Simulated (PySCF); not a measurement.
# ReO₄−: NMR shieldings, part 2 of 2

PySCF 2.14.0. Atoms count from 0. Earlier steps stand in the parts before.

## Step 5: NMR shieldings: B3LYP/pcJ-1 Re:dyall-v2z (B3LYP), spin–orbit

Job settings and geometry (Å):

```
{"job": {"kind": "hnmr", "xc": "B3LYP", "basis": {"default": "pcJ-1", "Re": "dyall-v2z"}, "rel": "so"}, "charge": -1, "multiplicity": 1}
O     -0.277241    -1.675729    -1.353901
Re     0.184074    -0.325749    -0.376180
O     -0.123405     1.141283    -1.237856
O     -0.734823    -0.334286     1.088916
O      1.869478    -0.432297    -0.002235
```

With the program's defaults for keys left out, this is: B3LYP/pcJ-1 Re:dyall-v2z GIAO NMR shielding, X2C with spin-orbit coupling, screened-nuclear two-electron part, Gaussian nuclei, gas phase.

The log of the run:

```text
spin-free SCF
coarse grid: 29656 points
cycle   1  E = -16992.9077744580  dE =  1.443e+00  |g| = 4.137e+00  |ddm| = 2.575e+00
cycle   2  E = -16976.8294873407  dE =  1.608e+01  |g| = 1.257e+01  |ddm| = 1.006e+01
cycle   3  E = -16994.5548259753  dE = -1.773e+01  |g| = 2.469e+00  |ddm| = 7.821e+00
cycle   4  E = -16995.4374513865  dE = -8.826e-01  |g| = 5.964e-01  |ddm| = 1.145e+00
cycle   5  E = -16995.4160487170  dE =  2.140e-02  |g| = 4.704e-01  |ddm| = 2.960e-01
cycle   6  E = -16995.4495076430  dE = -3.346e-02  |g| = 1.133e-01  |ddm| = 2.387e-01
cycle   7  E = -16995.4503935375  dE = -8.859e-04  |g| = 8.275e-02  |ddm| = 8.848e-02
cycle   8  E = -16995.4516568814  dE = -1.263e-03  |g| = 4.189e-03  |ddm| = 4.273e-02
cycle   9  E = -16995.4516597798  dE = -2.898e-06  |g| = 1.755e-03  |ddm| = 2.899e-03
final grid: 60424 points
cycle  10  E = -16995.4500697886  dE = -1.945e-04  |g| = 8.374e-03  |ddm| = 3.747e-03
cycle  11  E = -16995.4500184322  dE =  5.136e-05  |g| = 2.011e-02  |ddm| = 1.144e-02
cycle  12  E = -16995.4500741764  dE = -5.574e-05  |g| = 2.900e-03  |ddm| = 9.837e-03
cycle  13  E = -16995.4500750179  dE = -8.414e-07  |g| = 9.683e-04  |ddm| = 1.020e-03
cycle  14  E = -16995.4500751499  dE = -1.321e-07  |g| = 4.321e-04  |ddm| = 5.852e-04
cycle  15  E = -16995.4500751812  dE = -3.128e-08  |g| = 1.227e-05  |ddm| = 2.020e-04
cycle  16  E = -16995.4500751813  dE = -2.910e-11  |g| = 1.245e-06  |ddm| = 7.819e-06
converged SCF energy = -16995.4500751813
two-component SCF
cycle   1  E = -16987.5112861438  dE = -1.699e+04  |FDS-SDF| = 4.510e+02
cycle   2  E = -17008.5965315609  dE = -2.109e+01  |FDS-SDF| = 1.204e+00
cycle   3  E = -17008.5992571412  dE = -2.726e-03  |FDS-SDF| = 1.288e-01
cycle   4  E = -17008.5983944997  dE =  8.626e-04  |FDS-SDF| = 1.776e-01
cycle   5  E = -17008.5995137570  dE = -1.119e-03  |FDS-SDF| = 3.801e-02
cycle   6  E = -17008.5996739897  dE = -1.602e-04  |FDS-SDF| = 1.310e-02
cycle   7  E = -17008.5997040933  dE = -3.010e-05  |FDS-SDF| = 1.296e-03
cycle   8  E = -17008.5997054911  dE = -1.398e-06  |FDS-SDF| = 5.522e-04
cycle   9  E = -17008.5997055747  dE = -8.359e-08  |FDS-SDF| = 1.295e-04
cycle  10  E = -17008.5997055822  dE = -7.491e-09  |FDS-SDF| = 5.424e-05
converged, E = -17008.5997055822

Field gradients (au) and densities at the nuclei (bohr^-3)
atom        Vxx        Vyy        Vzz        centre      nuclear mean
  0 O     -0.1059    -0.1075     0.2134        311.659        311.648
  1 Re    -0.0032    -0.0181     0.0213    1549795.828    1433857.356
  2 O     -0.1063    -0.1072     0.2135        311.659        311.648
  3 O     -0.1069    -0.1070     0.2139        311.659        311.648
  4 O     -0.1061    -0.1072     0.2134        311.659        311.648
without picture change
  1 Re                           0.0255                   3980172.010

Core orbital energies (eV)
atom   shell        mean    spread
  1 Re 1s       -71525.057   0.000
  1 Re 2s       -12425.977   0.000
  1 Re 3s        -2887.874   0.000
  1 Re 4s         -607.232   0.000
  1 Re 5s          -85.929   0.000
  1 Re 2p1/2    -11885.899   0.000
  1 Re 2p3/2    -10450.689   0.000
  1 Re 3p1/2     -2647.130   0.000
  1 Re 3p3/2     -2333.861   0.000
  1 Re 4p1/2      -506.520   0.000
  1 Re 4p3/2      -433.094   0.000
  1 Re 5p1/2       -54.937   0.000
  1 Re 5p3/2       -43.881   0.001
  1 Re 3d3/2     -1930.456   0.000
  1 Re 3d5/2     -1862.699   0.001
  1 Re 4d3/2      -267.646   0.000
  1 Re 4d5/2      -253.933   0.003
  1 Re 4f5/2       -44.459   0.006
  1 Re 4f7/2       -41.928   0.011

Shielding tensors (ppm)
atom      isotropic    diamagn.    paramagn.     s11        s22        s33       span
  0 O      -309.28      407.66     -716.94    -371.78    -370.53    -185.51     186.27
  1 Re     3333.01     7890.89    -4557.87    3325.24    3334.09    3339.71      14.47
  2 O      -309.08      408.06     -717.14    -371.17    -370.60    -185.48     185.68
  3 O      -309.27      408.27     -717.54    -371.29    -370.97    -185.54     185.76
  4 O      -309.39      407.88     -717.27    -371.73    -370.92    -185.52     186.21
```

Run time: 4.2 min. Hardware: 1 thread of Arm Neoverse V2, shared host; peak memory 1.7 GiB.

In short:

```tsv
quantity	value
energy from spin-orbit coupling	-13.1496 Eh
```

## Step 6: NMR shieldings: BHandHLYP/pcJ-1 Re:dyall-v2z (BHandHLYP), spin–orbit

Job settings and geometry (Å):

```
{"job": {"kind": "hnmr", "xc": "BHandHLYP", "basis": {"default": "pcJ-1", "Re": "dyall-v2z"}, "rel": "so"}, "charge": -1, "multiplicity": 1}
O     -0.277241    -1.675729    -1.353901
Re     0.184074    -0.325749    -0.376180
O     -0.123405     1.141283    -1.237856
O     -0.734823    -0.334286     1.088916
O      1.869478    -0.432297    -0.002235
```

With the program's defaults for keys left out, this is: BHandHLYP/pcJ-1 Re:dyall-v2z GIAO NMR shielding, X2C with spin-orbit coupling, screened-nuclear two-electron part, Gaussian nuclei, gas phase.

The log of the run:

```text
spin-free SCF
coarse grid: 29656 points
cycle   1  E = -16992.5398069629  dE =  6.692e-01  |g| = 3.710e+00  |ddm| = 2.570e+00
cycle   2  E = -16982.8040960789  dE =  9.736e+00  |g| = 1.015e+01  |ddm| = 7.240e+00
cycle   3  E = -16994.3568103622  dE = -1.155e+01  |g| = 1.087e+00  |ddm| = 5.222e+00
cycle   4  E = -16994.5292114198  dE = -1.724e-01  |g| = 3.767e-01  |ddm| = 5.741e-01
cycle   5  E = -16994.5371039754  dE = -7.893e-03  |g| = 1.203e-01  |ddm| = 1.527e-01
cycle   6  E = -16994.5394898523  dE = -2.386e-03  |g| = 2.090e-02  |ddm| = 6.834e-02
cycle   7  E = -16994.5395397006  dE = -4.985e-05  |g| = 1.012e-02  |ddm| = 1.477e-02
cycle   8  E = -16994.5395548710  dE = -1.517e-05  |g| = 3.810e-03  |ddm| = 5.509e-03
cycle   9  E = -16994.5395566639  dE = -1.793e-06  |g| = 1.123e-03  |ddm| = 1.722e-03
final grid: 60424 points
cycle  10  E = -16994.5385783863  dE = -8.917e-05  |g| = 3.757e-03  |ddm| = 1.924e-03
cycle  11  E = -16994.5385742645  dE =  4.122e-06  |g| = 6.718e-03  |ddm| = 3.968e-03
cycle  12  E = -16994.5385792461  dE = -4.982e-06  |g| = 9.924e-04  |ddm| = 3.107e-03
cycle  13  E = -16994.5385793189  dE = -7.283e-08  |g| = 2.299e-04  |ddm| = 2.297e-04
cycle  14  E = -16994.5385793273  dE = -8.411e-09  |g| = 1.686e-05  |ddm| = 1.176e-04
converged SCF energy = -16994.5385793273
two-component SCF
cycle   1  E = -16986.6049491720  dE = -1.699e+04  |FDS-SDF| = 4.507e+02
cycle   2  E = -17007.6513290456  dE = -2.105e+01  |FDS-SDF| = 2.700e+00
cycle   3  E = -17007.6645923996  dE = -1.326e-02  |FDS-SDF| = 1.081e-01
cycle   4  E = -17007.6650605703  dE = -4.682e-04  |FDS-SDF| = 9.390e-02
cycle   5  E = -17007.6653505378  dE = -2.900e-04  |FDS-SDF| = 2.094e-02
cycle   6  E = -17007.6654730437  dE = -1.225e-04  |FDS-SDF| = 9.814e-03
cycle   7  E = -17007.6655243608  dE = -5.132e-05  |FDS-SDF| = 6.043e-03
cycle   8  E = -17007.6655500215  dE = -2.566e-05  |FDS-SDF| = 1.559e-03
cycle   9  E = -17007.6655522999  dE = -2.278e-06  |FDS-SDF| = 5.765e-04
cycle  10  E = -17007.6655527140  dE = -4.141e-07  |FDS-SDF| = 2.850e-04
cycle  11  E = -17007.6655528011  dE = -8.709e-08  |FDS-SDF| = 1.099e-04
cycle  12  E = -17007.6655528166  dE = -1.557e-08  |FDS-SDF| = 5.057e-05
converged, E = -17007.6655528166

Field gradients (au) and densities at the nuclei (bohr^-3)
atom        Vxx        Vyy        Vzz        centre      nuclear mean
  0 O     -0.1195    -0.1212     0.2407        311.326        311.315
  1 Re    -0.0032    -0.0194     0.0226    1547794.463    1431904.868
  2 O     -0.1199    -0.1207     0.2406        311.326        311.316
  3 O     -0.1206    -0.1207     0.2412        311.326        311.316
  4 O     -0.1198    -0.1209     0.2407        311.326        311.315
without picture change
  1 Re                           0.0271                   3975168.085

Core orbital energies (eV)
atom   shell        mean    spread
  1 Re 1s       -71724.687   0.000
  1 Re 2s       -12504.777   0.000
  1 Re 3s        -2926.367   0.000
  1 Re 4s         -626.688   0.000
  1 Re 5s          -92.164   0.000
  1 Re 2p1/2    -11955.771   0.000
  1 Re 2p3/2    -10515.725   0.000
  1 Re 3p1/2     -2681.455   0.000
  1 Re 3p3/2     -2365.697   0.000
  1 Re 4p1/2      -523.802   0.000
  1 Re 4p3/2      -449.557   0.000
  1 Re 5p1/2       -59.611   0.000
  1 Re 5p3/2       -48.287   0.001
  1 Re 3d3/2     -1956.421   0.000
  1 Re 3d5/2     -1888.162   0.002
  1 Re 4d3/2      -280.328   0.000
  1 Re 4d5/2      -266.344   0.001
  1 Re 4f5/2       -50.828   0.007
  1 Re 4f7/2       -48.207   0.010

Shielding tensors (ppm)
atom      isotropic    diamagn.    paramagn.     s11        s22        s33       span
  0 O      -358.56      406.65     -765.22    -448.83    -447.47    -179.38     269.45
  1 Re     3417.17     7889.08    -4471.91    3408.64    3418.38    3424.50      15.86
  2 O      -358.36      407.03     -765.39    -448.18    -447.55    -179.34     268.84
  3 O      -358.54      407.23     -765.77    -448.26    -447.95    -179.41     268.85
  4 O      -358.64      406.86     -765.50    -448.72    -447.82    -179.38     269.34
```

Wall time 5.1 min (1 thread of Arm Neoverse V2, shared host); peak memory 1.7 GiB.

From this job:

```tsv
quantity	value
energy from spin-orbit coupling	-13.1270 Eh
```

## Step 7: Shieldings side by side

```tsv
run	Re1	O0	O2	O4	O3	time
step 3, PBE0/pcJ-1 Re:dyall-v2z (PBE0), spin–orbit	3403.1	-304.5	-304.3	-304.6	-304.5	5.4 min
step 4, KT2/pcJ-1 Re:dyall-v2z (KT2), spin–orbit	3474.7	-246.2	-246.1	-246.4	-246.3	65 s
step 5, B3LYP/pcJ-1 Re:dyall-v2z (B3LYP), spin–orbit	3333.0	-309.3	-309.1	-309.4	-309.3	4.2 min
step 6, BHandHLYP/pcJ-1 Re:dyall-v2z (BHandHLYP), spin–orbit	3417.2	-358.6	-358.4	-358.6	-358.5	5.1 min
```

## Step 8: Summary of results

What follows sums up all 2 parts.

```
                                                                                      quantity                                                       value
                                                                                   point group                                                          Td
                                                          rotational constants (main isotopes)                                        3.96, 3.96, 3.96 GHz
          energy from spin-orbit coupling (step 3, PBE0/pcJ-1 Re:dyall-v2z (PBE0), spin–orbit)                                                 -13.1401 Eh
                               shieldings (step 3, PBE0/pcJ-1 Re:dyall-v2z (PBE0), spin–orbit)  O0 -304.5, Re1 3403.1, O2 -304.3, O3 -304.5, O4 -304.6 ppm
            energy from spin-orbit coupling (step 4, KT2/pcJ-1 Re:dyall-v2z (KT2), spin–orbit)                                                 -13.1714 Eh
                                 shieldings (step 4, KT2/pcJ-1 Re:dyall-v2z (KT2), spin–orbit)  O0 -246.2, Re1 3474.7, O2 -246.1, O3 -246.3, O4 -246.4 ppm
        energy from spin-orbit coupling (step 5, B3LYP/pcJ-1 Re:dyall-v2z (B3LYP), spin–orbit)                                                 -13.1496 Eh
                             shieldings (step 5, B3LYP/pcJ-1 Re:dyall-v2z (B3LYP), spin–orbit)  O0 -309.3, Re1 3333.0, O2 -309.1, O3 -309.3, O4 -309.4 ppm
energy from spin-orbit coupling (step 6, BHandHLYP/pcJ-1 Re:dyall-v2z (BHandHLYP), spin–orbit)                                                 -13.1270 Eh
                     shieldings (step 6, BHandHLYP/pcJ-1 Re:dyall-v2z (BHandHLYP), spin–orbit)  O0 -358.6, Re1 3417.2, O2 -358.4, O3 -358.5, O4 -358.6 ppm
```

The optimisation took 4 steps and gained 0.212 eV; among the close pairs (by a distance rule), Re1–O3 changed most, from 1.671 to 1.729 Å. Re1 moves most between the runs, by 142 ppm; the labels say what changes from run to run.
